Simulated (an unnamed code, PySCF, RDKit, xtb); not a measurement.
# Which structure has the formula CHClLiSi+?, part 2 of 2

Given the formula CHClLiSi+ (charge +1) and nothing else, which arrangement of the atoms is the most stable in the gas at 298.15 K, and what are its properties?

xtb, the unnamed code and PySCF; isolated molecules. Earlier steps stand in the parts before.

### 12 Density, orbitals and dipole (PBE0/def2-TZVPD)

Contents of input.yaml:

```yaml
basis:
  gaussian:
    orbitals: def2-TZVPD
crystal:
  periodic: [false, false, false]
  atoms:
    - {symbol: C, position_ang: [-0.900028, -0.489811, 0.314943]}
    - {symbol: Cl, position_ang: [-1.154972, -1.211608, -1.319448]}
    - {symbol: Li, position_ang: [-0.549744, 0.997970, -1.292055]}
    - {symbol: Si, position_ang: [0.567129, -0.748769, 1.244899]}
    - {symbol: H, position_ang: [-1.842046, -0.135021, 0.734500]}
magnetization:
  spin_polarized: false
  initial_magnetization: 0
output: {forces: true, orbitals: {seedname: orbitals}}
hamiltonian:
  xc: pbe0
total_charge: 1
```

On the command line:

```
dft run input.yaml --threads 2 --pin off --max-ram 4350MiB --events-out events.jsonl --progress --plain --runs-dir runs
```

The program printed, cut to the lines that bear on the results:

```text
Warning: RAYON_NUM_THREADS=2 ignored (pool sized by the plan → 2); use --threads N
Functional definition: PBE0
  name "PBE0"
[...]
994 factors; their error is unknown
[...]
mean field -21642.01597160 eV, -795.3294174708 hartree, gradient 1.7e-5 eV, S^2 0.000000; 0 other end points of the search recorded, 0 dependent functions left out
[...]
reference -21642.01601244 eV, -795.3294189719 hartree; 20, 20 occupied and 132, 132 virtual orbitals, 994 factors
Total energy: -21642.01601244 eV, -795.3294189719 hartree
Atom 0 at    -0.900028    -0.489811     0.314943 Å, force     0.128213    -0.360217    -0.404337 eV/Å
Atom 1 at    -1.154972    -1.211608    -1.319448 Å, force     0.141422     0.291689     0.619966 eV/Å
Atom 2 at    -0.549744     0.997970    -1.292055 Å, force     0.008247    -0.025026     0.013443 eV/Å
Atom 3 at     0.567129    -0.748769     1.244899 Å, force    -0.253136     0.057375    -0.229381 eV/Å
Atom 4 at    -1.842046    -0.135021     0.734500 Å, force    -0.024746     0.036179     0.000309 eV/Å
Dipole moment:     0.250569     1.195614    -0.204703 e Å
```

Run time: 2.2 s. Hardware: 2 threads of Arm Neoverse V2, shared host.

### 13 Frequencies after a tight-binding relaxation (GFN2-xTB)

Contents of start.xyz:

```xyz
5
c282
C     -0.900028    -0.489811     0.314943
Cl    -1.154972    -1.211608    -1.319448
Li    -0.549744     0.997970    -1.292055
Si     0.567129    -0.748769     1.244899
H     -1.842046    -0.135021     0.734500
```

On the command line:

```
xtb start.xyz --gfn 2 --ohess tight --chrg 1
```

The program printed, cut to the lines that bear on the results:

```text
* xtb version 6.7.1
[...]
          :  # basis functions                  29          :
[...]
          :  # electrons                        16          :
[...]
          :  Hamiltonian                  GFN2-xTB          :
[...]
          :  net charge                          1          :
          :  unpaired electrons                  0          :
[...]
   *** convergence criteria satisfied after 16 iterations ***
[...]
   *** GEOMETRY OPTIMIZATION CONVERGED AFTER 14 ITERATIONS ***
[...]
   *** convergence criteria satisfied after 3 iterations ***
[...]
         ::                     SUMMARY                     ::
         :::::::::::::::::::::::::::::::::::::::::::::::::::::
         :: total energy              -8.751078725128 Eh    ::
         :: gradient norm              0.000439588250 Eh/a0 ::
         :: HOMO-LUMO gap              1.824346014393 eV    ::
         ::.................................................::
         :: SCC energy                -8.806190030259 Eh    ::
         :: -> isotropic ES            0.120650452474 Eh    ::
         :: -> anisotropic ES         -0.006960201383 Eh    ::
         :: -> anisotropic XC         -0.007364054072 Eh    ::
         :: -> dispersion             -0.002822213474 Eh    ::
         :: repulsion energy           0.055111305131 Eh    ::
         :: add. restraining           0.000000000000 Eh    ::
         :: total charge               1.000000000000 e     ::
         :::::::::::::::::::::::::::::::::::::::::::::::::::::
[...]
         8        2.0000           -0.5275368             -14.3550 (HOMO)
         9                         -0.4604939             -12.5307 (LUMO)
[...]
     #   Z          covCN         q      C6AA      α(0)
     1   6          3.384    -0.196    28.976     8.372
     2  17          1.661    -0.086   101.850    15.440
     3   3          2.056     0.632    31.714    17.032
     4  14          1.647     0.516   180.050    28.536
     5   1          0.925     0.133     1.514     1.924
[...]
          | TOTAL ENERGY               -8.751078725143 Eh   |
          | TOTAL ENTHALPY             -8.728311186409 Eh   |
          | TOTAL FREE ENERGY          -8.763790007537 Eh   |
          | GRADIENT NORM               0.000439991307 Eh/α |
[...]
```

### 14 Electronic excitations (TD-B3LYP/def2-SVPD)

An in-house driver calls PySCF's response routines at TD-B3LYP/def2-SVPD; it has no typed input.

The program printed:

```text
coarse grid: 6032 points
cycle   1  E = -795.2860939940  dE =  4.415e-01  |g| = 3.345e-01  |ddm| = 2.532e+00
cycle   2  E = -795.1714333969  dE =  1.147e-01  |g| = 6.578e-01  |ddm| = 1.305e+00
cycle   3  E = -795.3257598757  dE = -1.543e-01  |g| = 7.423e-02  |ddm| = 8.611e-01
cycle   4  E = -795.3271384223  dE = -1.379e-03  |g| = 3.102e-02  |ddm| = 1.303e-01
cycle   5  E = -795.3274328870  dE = -2.945e-04  |g| = 8.098e-03  |ddm| = 5.133e-02
cycle   6  E = -795.3274516495  dE = -1.876e-05  |g| = 1.416e-03  |ddm| = 1.196e-02
cycle   7  E = -795.3274523289  dE = -6.794e-07  |g| = 2.258e-04  |ddm| = 2.114e-03
final grid: 51104 points
cycle   8  E = -795.4140787072  dE = -3.204e-05  |g| = 3.820e-03  |ddm| = 5.611e-02
cycle   9  E = -795.4140747047  dE =  4.003e-06  |g| = 5.357e-03  |ddm| = 1.017e-02
cycle  10  E = -795.4140820731  dE = -7.368e-06  |g| = 1.215e-03  |ddm| = 6.196e-03
cycle  11  E = -795.4140824988  dE = -4.257e-07  |g| = 2.295e-04  |ddm| = 1.569e-03
cycle  12  E = -795.4140825172  dE = -1.842e-08  |g| = 6.079e-05  |ddm| = 4.477e-04
cycle  13  E = -795.4140825189  dE = -1.722e-09  |g| = 1.379e-05  |ddm| = 1.315e-04
cycle  14  E = -795.4140825190  dE = -8.481e-11  |g| = 2.674e-06  |ddm| = 2.708e-05
converged SCF energy = -795.4140825190

Static polarisability (au): isotropic 56.962, principal 46.048 48.918 75.920

Singlet excitations
state   eV       nm        f      main configurations
  1   2.2784    544.2   0.00053   H->L 1.00
  2   3.5516    349.1   0.01507   H-1->L 0.99
  3   4.6288    267.9   0.09747   H->L+1 0.74, H-1->L+1 0.22
  4   5.0359    246.2   0.06392   H-1->L+1 0.69, H->L+1 0.17, H->L+2 0.09
  5   5.0955    243.3   0.01259   H-2->L 0.98
  6   5.3910    230.0   0.05475   H->L+2 0.89
  7   5.8992    210.2   0.00748   H->L+3 0.96
  8   6.1924    200.2   0.00243   H-3->L 0.97

Triplet excitations (Tamm-Dancoff, eV): 1.8961 2.3906 2.8906
```

The roots found:

```
excited state  energy (eV)  strength
            1        2.278    0.0005
            2        3.552    0.0151
            3        4.629    0.0975
            4        5.036    0.0639
            5        5.096    0.0126
            6        5.391    0.0548
            7        5.899    0.0075
            8        6.192    0.0024
```

### 15 NMR shieldings (GIAO PBE0/pcSseg-1)

An in-house driver calls PySCF's response routines at GIAO PBE0/pcSseg-1; it has no typed input.

The program printed:

```text
coarse grid: 6032 points
cycle   1  E = -795.2018863652  dE =  4.589e-01  |g| = 3.039e-01  |ddm| = 2.142e+00
cycle   2  E = -795.1490736615  dE =  5.281e-02  |g| = 5.031e-01  |ddm| = 9.889e-01
cycle   3  E = -795.2336825898  dE = -8.461e-02  |g| = 7.986e-02  |ddm| = 6.052e-01
cycle   4  E = -795.2352449275  dE = -1.562e-03  |g| = 2.786e-02  |ddm| = 9.173e-02
cycle   5  E = -795.2354450488  dE = -2.001e-04  |g| = 7.155e-03  |ddm| = 3.790e-02
cycle   6  E = -795.2354565729  dE = -1.152e-05  |g| = 1.005e-03  |ddm| = 7.756e-03
cycle   7  E = -795.2354568797  dE = -3.069e-07  |g| = 2.147e-04  |ddm| = 1.490e-03
final grid: 51104 points
cycle   8  E = -795.2489736837  dE = -2.619e-05  |g| = 3.838e-03  |ddm| = 1.457e-02
cycle   9  E = -795.2489657678  dE =  7.916e-06  |g| = 6.371e-03  |ddm| = 7.925e-03
cycle  10  E = -795.2489772848  dE = -1.152e-05  |g| = 6.368e-04  |ddm| = 5.728e-03
cycle  11  E = -795.2489773807  dE = -9.594e-08  |g| = 1.187e-04  |ddm| = 7.116e-04
cycle  12  E = -795.2489773844  dE = -3.736e-09  |g| = 3.865e-05  |ddm| = 1.695e-04
cycle  13  E = -795.2489773850  dE = -5.206e-10  |g| = 1.360e-05  |ddm| = 6.941e-05
converged SCF energy = -795.2489773850

GIAO shielding tensors (ppm)
atom      isotropic    diamagn.    paramagn.     s11        s22        s33       span
  0 C       41.540     264.209    -222.669   -125.120    116.885    132.856    257.976
  1 Cl     930.370    1145.532    -215.162    747.177    961.379   1082.555    335.378
  2 Li      91.679      97.510      -5.831     88.144     90.459     96.434      8.290
  3 Si    -264.605     874.854   -1139.460   -644.176   -267.493    117.853    762.029
  4 H       23.000      29.715      -6.715     18.346     24.299     26.355      8.009
```

Isotropic shieldings (absolute, not shifts):

```
atoms  shielding (ppm)
   C1             41.5
  Cl2            930.4
  Li3             91.7
  Si4           -264.6
   H5            23.00
```

### 16 One electron fewer at the same geometry (PBE0/def2-TZVPD)

Contents of input.yaml:

```yaml
crystal:
  periodic: [false, false, false]
  atoms:
    - {symbol: C, position_ang: [-0.900028, -0.489811, 0.314943]}
    - {symbol: Cl, position_ang: [-1.154972, -1.211608, -1.319448]}
    - {symbol: Li, position_ang: [-0.549744, 0.997970, -1.292055]}
    - {symbol: Si, position_ang: [0.567129, -0.748769, 1.244899]}
    - {symbol: H, position_ang: [-1.842046, -0.135021, 0.734500]}
basis:
  gaussian: {orbitals: def2-TZVPD}
total_charge: 2
magnetization: {spin_polarized: true, initial_magnetization: 1}
hamiltonian: {xc: {name: PBE0}}
```

On the command line:

```
dft run input.yaml --threads 2 --pin off --max-ram 4350MiB --events-out events.jsonl --progress --plain --runs-dir runs
```

The program printed:

```text
Warning: RAYON_NUM_THREADS=2 ignored (pool sized by the plan → 2); use --threads N
[... 2 set-up lines as earlier in the session ...]
  parameter a = 0.25
  parameter kappa = 0.804
  parameter beta = 0.06672455060314922
  exchange = (1 - a)*pbe_x(kappa = kappa, mu = beta*pi^2/3) + a*exact_x
  correlation = pbe_c(beta = beta)
994 factors; their error is unknown
mean field evaluation 1: about -21590.5179 eV, gradient 7.9e1 eV
mean field evaluation 2: about -21407.3423 eV, gradient 1.6e2 eV
mean field evaluation 4: about -21608.3649 eV, gradient 5.4e1 eV
mean field evaluation 8: about -21627.9893 eV, gradient 8.7e-1 eV
mean field evaluation 16: about -21628.0784 eV, gradient 2.9e-2 eV
mean field evaluation 32: about -21628.0641 eV, gradient 7.4e-1 eV
mean field -21628.07841492 eV, -794.8172217101 hartree, gradient 5.3e-5 eV, S^2 0.760496; 4 other end points of the search recorded, 0 dependent functions left out
reference -21628.07844719 eV, -794.8172228962 hartree; 20, 19 occupied and 132, 133 virtual orbitals, 994 factors
Total energy: -21628.07844719 eV, -794.8172228962 hartree
```

Run time: 6 s. Hardware: 2 threads of Arm Neoverse V2, shared host.

Difference from the parent: 13.94 eV.

### 17 One electron more at the same geometry (PBE0/def2-TZVPD)

Changes to input.yaml since step 16:

```diff
@@ -10,4 +10,4 @@
   gaussian: {orbitals: def2-TZVPD}
-total_charge: 2
 magnetization: {spin_polarized: true, initial_magnetization: 1}
-hamiltonian: {xc: {name: PBE0}}
+scf: {lower_state_search: "off"}
+hamiltonian: {xc: pbe0}
```

On the command line:

```
dft run input.yaml --threads 2 --pin off --max-ram 4350MiB --events-out events.jsonl --progress --plain --runs-dir runs
```

The program printed, cut to the lines that bear on the results:

```text
Warning: RAYON_NUM_THREADS=2 ignored (pool sized by the plan → 2); use --threads N
[... 2 set-up lines as earlier in the session ...]
[...]
994 factors; their error is unknown
[...]
mean field -21648.02604782 eV, -795.5502836984 hartree, gradient 9.1e-6 eV, S^2 0.760596; 0 other end points of the search recorded, 0 dependent functions left out
reference -21648.02609909 eV, -795.5502855826 hartree; 21, 20 occupied and 131, 132 virtual orbitals, 994 factors
Total energy: -21648.02609909 eV, -795.5502855826 hartree
Checks for a lower state left out: stability, starts, cluster_reference, orbital_swaps, neighbouring_geometries, increment
```

Wall time 2.5 s (2 threads of Arm Neoverse V2, shared host).

Parent less the species with the added electron: 6.01 eV.

### 18 The triplet at the same geometry (PBE0/def2-TZVPD)

Changes to input.yaml since step 17:

```diff
@@ -10,4 +10,4 @@
   gaussian: {orbitals: def2-TZVPD}
-magnetization: {spin_polarized: true, initial_magnetization: 1}
-scf: {lower_state_search: "off"}
-hamiltonian: {xc: pbe0}
+total_charge: 1
+magnetization: {spin_polarized: true, initial_magnetization: 2}
+hamiltonian: {xc: {name: PBE0}}
```

On the command line:

```
dft run input.yaml --threads 2 --pin off --max-ram 4350MiB --events-out events.jsonl --progress --plain --runs-dir runs
```

The program printed, cut to the lines that bear on the results:

```text
Warning: RAYON_NUM_THREADS=2 ignored (pool sized by the plan → 2); use --threads N
[... 7 set-up lines as earlier in the session ...]
994 factors; their error is unknown
mean field evaluation 1: about -21613.2475 eV, gradient 6.7e1 eV
mean field evaluation 2: about -21489.4649 eV, gradient 1.3e2 eV
mean field evaluation 4: about -21633.8544 eV, gradient 2.9e1 eV
mean field evaluation 8: about -21640.0505 eV, gradient 1.0e0 eV
mean field evaluation 16: about -21640.1616 eV, gradient 8.4e-2 eV
mean field evaluation 32: about -21640.1932 eV, gradient 2.4e-5 eV
mean field -21640.19317330 eV, -795.2624308690 hartree, gradient 2.4e-5 eV, S^2 2.028456; 4 other end points of the search recorded, 0 dependent functions left out
reference -21640.19321742 eV, -795.2624324903 hartree; 21, 19 occupied and 131, 133 virtual orbitals, 994 factors
Total energy: -21640.19321742 eV, -795.2624324903 hartree
```

Wall time 6.6 s (2 threads of Arm Neoverse V2, shared host).

It lies 1.82 eV above the singlet.

### 19 Stability of the closed-shell solution (PBE0/def2-SVP)

Contents of run.py:

```python
from pyscf import gto, dft

system = gto.Mole()
system.atom = '''
C     -0.900028    -0.489811     0.314943
Cl    -1.154972    -1.211608    -1.319448
Li    -0.549744     0.997970    -1.292055
Si     0.567129    -0.748769     1.244899
H     -1.842046    -0.135021     0.734500
'''
system.spin = 0
system.max_memory = 3100
system.verbose = 3
system.charge = 1
system.basis = 'def2-svp'
system.build()

myscf = dft.RKS(system, xc='pbe0')
myscf = myscf.density_fit(auxbasis='def2-universal-jkfit')
myscf.max_cycle = 100
myscf.grids.level = 3
myscf.kernel()
if not myscf.converged:
    myscf = myscf.newton().run(myscf.mo_coeff, myscf.mo_occ)

etot = myscf.e_tot
print('Final energy', etot)
mo_i, mo_e, stable_i, stable_e = myscf.stability(internal=True, external=True, return_status=True)
print('stable: internal', stable_i, 'external', stable_e)
```

On the command line:

```
OMP_NUM_THREADS=2 python run.py
```

The program printed:

```text
converged SCF energy = -795.021994075528
Final energy -795.0219940755277
<class 'pyscf.df.df_jk.DFRKS'> wavefunction is stable in the internal stability analysis
<class 'pyscf.df.df_jk.DFRKS'> wavefunction is stable in the real -> complex stability analysis
<class 'pyscf.df.df_jk.DFRKS'> wavefunction is stable in the RHF/RKS -> UHF/UKS stability analysis
stable: internal True external True
```

### 20 Results

What follows sums up all 2 parts.

```
                                                        quantity                                                                    value
                                          lowest structure found                                        [Si][CH]1[Li][Cl]1 ‡, singlet, C1
                                                   next finalist                    [Li][CH][Si][Cl] ‡, singlet, 0.0 kcal/mol higher in G
                       share at equilibrium, among the finalists                                                                   50.9 %
                                                          funnel  20 starts, 11 minima at GFN2-xTB, 7 screening runs, 3 relaxed, 2 ranked
harmonic wavenumbers, lowest and highest (B3LYP-D3(BJ)/6-311G**)                                                        119 and 3112 cm⁻¹
                             rotational constants, same geometry                                             0.4337, 0.1011, 0.09017 cm⁻¹
                                   HOMO energy (PBE0/def2-TZVPD)                                                                -11.84 eV
                                   LUMO energy (PBE0/def2-TZVPD)                                                                 -7.91 eV
                                 HOMO–LUMO gap (PBE0/def2-TZVPD)                                                                  3.93 eV
                          lowest excitation (TD-B3LYP/def2-SVPD)                                                      2.28 eV (f = 0.001)
                    strongest of the states computed, same level                                                      4.63 eV (f = 0.097)
             lowest triplet excitation, same level, Tamm-Dancoff                                                                  1.90 eV
                                      vertical ionisation energy                                                                 13.94 eV
                  vertical recombination energy (electron added)                                                                  6.01 eV
                                   vertical triplet less singlet                                                                 +1.82 eV
```

In words: `[Si][CH]1[Li][Cl]1` ‡ comes out lowest. Its margin of 0.0 kcal/mol is inside the likely error of CCSD(T)/def2-TZVPP with harmonic terms (about 2 kcal/mol), so the order of the first two is not settled. B3LYP-D3(BJ)/6-311G**, HF/def2-TZVPP and MP2/def2-TZVPP already put its bonding pattern lowest among the structures in one piece. A large T1 diagnostic among the finalists warns that one reference determinant may not suffice. It concerns: the finalist [Li][CH][Si][Cl] ‡ (singlet). The search is not exhaustive (a finite list of starts, one conformer a finalist), so a lower isomer can't be ruled out. Bonds to the alkali or alkaline-earth atom are largely ionic, and its place along soft bends is ill-defined.

‡ marks the bonded skeleton alone, with all bonds drawn single: no Lewis structure was assigned that passes a check against the bond lengths.
